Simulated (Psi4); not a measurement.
**InClF2 (SMILES [F][In]([F])[Cl]) at B3LYP/def2-SV(P) (core potential, sweep point 1)**

Aim: the vertical ionisation energy of InClF2 at B3LYP/def2-SV(P) (core potential, sweep point 1), from 2 runs. 

The calculation is run with Psi4 1.11.

## Step 1: The structure to begin with

InClF2: 4 atoms, total charge 0, spin state singlet. As SMILES, `[F][In]([F])[Cl]`. The shape is that of a PBE0-D4/def2-TZVP optimisation.

Bond lengths: F1–In2 1.923 Å, In2–F3 1.923 Å, In2–Cl4 2.277 Å. Angles: F1–In2–F3 114.8°, F1–In2–Cl4 122.6°, F3–In2–Cl4 122.6°.

## Step 2: A single-point energy at B3LYP/def2-SV(P) (core potential, sweep point 1)

calc.inp

```
memory 1.6 GB

molecule {
  0 1
  F      0.588200     0.614600     1.749600
  In     0.046700    -0.040500     0.025100
  F      0.831500    -1.720700    -0.482100
  Cl    -1.410900     1.086300    -1.312800
  symmetry c1
}

set basis def2-SV(P)
set puream true
set scf_type pk
set dft_radial_points 99
set dft_spherical_points 590

e_tot, wfn = energy('b3lyp', return_wfn=True)
print_variables()
```

Launch:

```console
$ psi4 calc.inp calc.out -n 1
```

calc.out, shortened:

```text
[...]
    !!!  WARNING: ECP capability is in beta. Please check occupations closely.  !!!
[...]
  Running in c1 symmetry.
[...]
  Nuclear repulsion =  244.158990462678702
[...]
  Multiplicity = 1
[...]
  Nalpha       = 28
  Nbeta        = 28
[...]
    Number of basis functions: 72
[...]
   @RKS iter   1:  -849.68555005263852   -1.20490e+00   1.00292e-02 ADIIS/DIIS
[...]
   @RKS iter   9:  -849.87626527868917   -2.95887e-08   4.14305e-07 DIIS
[...]
    Orbital Energies [Eh]
    ---------------------
    Doubly Occupied:
       1A   -101.525226     2A    -24.654739     3A    -24.654691
       4A     -9.479232     5A     -7.246408     6A     -7.239426
       7A     -7.238795     8A     -4.738610     9A     -3.148879
      10A     -3.140369    11A     -3.138140    12A     -1.112936
      13A     -1.111160    14A     -0.869888    15A     -0.834591
      16A     -0.832493    17A     -0.828261    18A     -0.820769
      19A     -0.794643    20A     -0.479838    21A     -0.413225
      22A     -0.411405    23A     -0.397796    24A     -0.382516
      25A     -0.379181    26A     -0.373470    27A     -0.349763
      28A     -0.344711
[...]
  @RKS Final Energy:  -849.87626527868917
   => Energetics <=
    Nuclear Repulsion Energy =            244.1589904626787018
    One-Electron Energy =               -1736.2181199038700470
    Two-Electron Energy =                 695.5882996726406873
    DFT Exchange-Correlation Energy =     -53.4054355101385383
    Empirical Dispersion Energy =           0.0000000000000000
    VV10 Nonlocal Energy =                  0.0000000000000000
    Total Energy =                       -849.8762652786891749
[...]
 Multipole Moments:
 ------------------------------------------------------------------------------------
     Multipole            Electronic (a.u.)      Nuclear  (a.u.)        Total (a.u.)
 ------------------------------------------------------------------------------------
 L = 1.  Multiply by 2.5417464519 to convert [e a0] to [Debye]
 Dipole X            :          9.4467044           -9.7511753           -0.3044709
 Dipole Y            :         -7.3042147            7.5394122            0.2351975
 Dipole Z            :          8.6715065           -8.9509166           -0.2794101
 Magnitude           :                                                    0.4754896
[...]
```

Run time: 9 s. Hardware: 1 thread of Intel Xeon Platinum 8259CL at 2.50GHz (Skylake/Cascade Lake), shared host; peak memory 0.59 GiB.

## Step 3: The doublet cation

input.in

```
memory 1600 MB

molecule m {
  1 2
  F      0.588200     0.614600     1.749600
  In     0.046700    -0.040500     0.025100
  F      0.831500    -1.720700    -0.482100
  Cl    -1.410900     1.086300    -1.312800
  symmetry c1
}

set basis def2-SV(P)
set reference uks
set puream true
set scf_type pk
set dft_radial_points 99
set dft_spherical_points 590
set maxiter 100

result = energy('b3lyp')
```

Launch:

```console
$ psi4 -i input.in -o input.out -n 1
```

input.out, shortened:

```text
[...]
    !!!  WARNING: ECP capability is in beta. Please check occupations closely.  !!!
[...]
  Running in c1 symmetry.
[...]
  Nuclear repulsion =  244.158990462678702
[...]
  Multiplicity = 2
[...]
  Nalpha       = 28
  Nbeta        = 27
[...]
    Number of basis functions: 72
[...]
   @UKS iter   1:  -849.18802112345304   -7.07371e-01   1.00699e-02 ADIIS/DIIS
[...]
   @UKS iter  24:  -849.42485612145174   -5.74420e-08   8.17573e-07 DIIS
[...]
   @S^2 Observed:                7.571505421E-01
[...]
    Orbital Energies [Eh]
    ---------------------
    Alpha Occupied:
       1A   -101.857699     2A    -24.902624     3A    -24.902572
       4A     -9.809691     5A     -7.581974     6A     -7.572124
       7A     -7.565451     8A     -4.992868     9A     -3.399376
      10A     -3.396556    11A     -3.393071    12A     -1.354044
      13A     -1.352618    14A     -1.168213    15A     -1.085497
      16A     -1.081854    17A     -1.078028    18A     -1.075620
      19A     -1.069212    20A     -0.735218    21A     -0.683933
      22A     -0.676031    23A     -0.646122    24A     -0.645513
      25A     -0.623108    26A     -0.617820    27A     -0.614979
      28A     -0.614142
    Alpha Virtual:
[...]
  @UKS Final Energy:  -849.42485612145174
   => Energetics <=
    Nuclear Repulsion Energy =            244.1589904626787018
    One-Electron Energy =               -1721.3427953041245928
    Two-Electron Energy =                 680.8362655073865426
    DFT Exchange-Correlation Energy =     -53.0773167873924194
    Empirical Dispersion Energy =           0.0000000000000000
    VV10 Nonlocal Energy =                  0.0000000000000000
    Total Energy =                       -849.4248561214517395
[...]
 Multipole Moments:
 ------------------------------------------------------------------------------------
     Multipole            Electronic (a.u.)      Nuclear  (a.u.)        Total (a.u.)
 ------------------------------------------------------------------------------------
 L = 1.  Multiply by 2.5417464519 to convert [e a0] to [Debye]
 Dipole X            :          8.6046189           -9.7511753           -1.1465564
 Dipole Y            :         -6.6533046            7.5394122            0.8861077
 Dipole Z            :          7.8985213           -8.9509166           -1.0523953
 Magnitude           :                                                    1.7908976
[...]
```

Wall time 29 s (1 thread of Intel Xeon Platinum 8259CL at 2.50GHz (Skylake/Cascade Lake), shared host); peak memory 0.6 GiB.

## Step 4: Results

Level: B3LYP/def2-SV(P) (core potential, sweep point 1).

```
                                          quantity          value
                      singlet InClF2: total energy  -849.87627 Eh
                     singlet InClF2: dipole moment         1.21 D
                       singlet InClF2: HOMO energy       -9.38 eV
                       singlet InClF2: LUMO energy       -3.31 eV
                     singlet InClF2: HOMO–LUMO gap        6.07 eV
                      doublet cation: total energy  -849.42486 Eh
doublet cation: HOMO energy (highest over α and β)      -16.12 eV
 doublet cation: LUMO energy (lowest over α and β)      -14.98 eV
                              doublet cation: ⟨S²⟩          0.757
vertical ionisation energy (to the doublet cation)      12.283 eV
```

What this shows: Removing an electron at fixed nuclei costs 12.28 eV (283 kcal/mol). −ε(HOMO) before ionisation, 9.38 eV, is 2.90 eV below this ionisation energy.
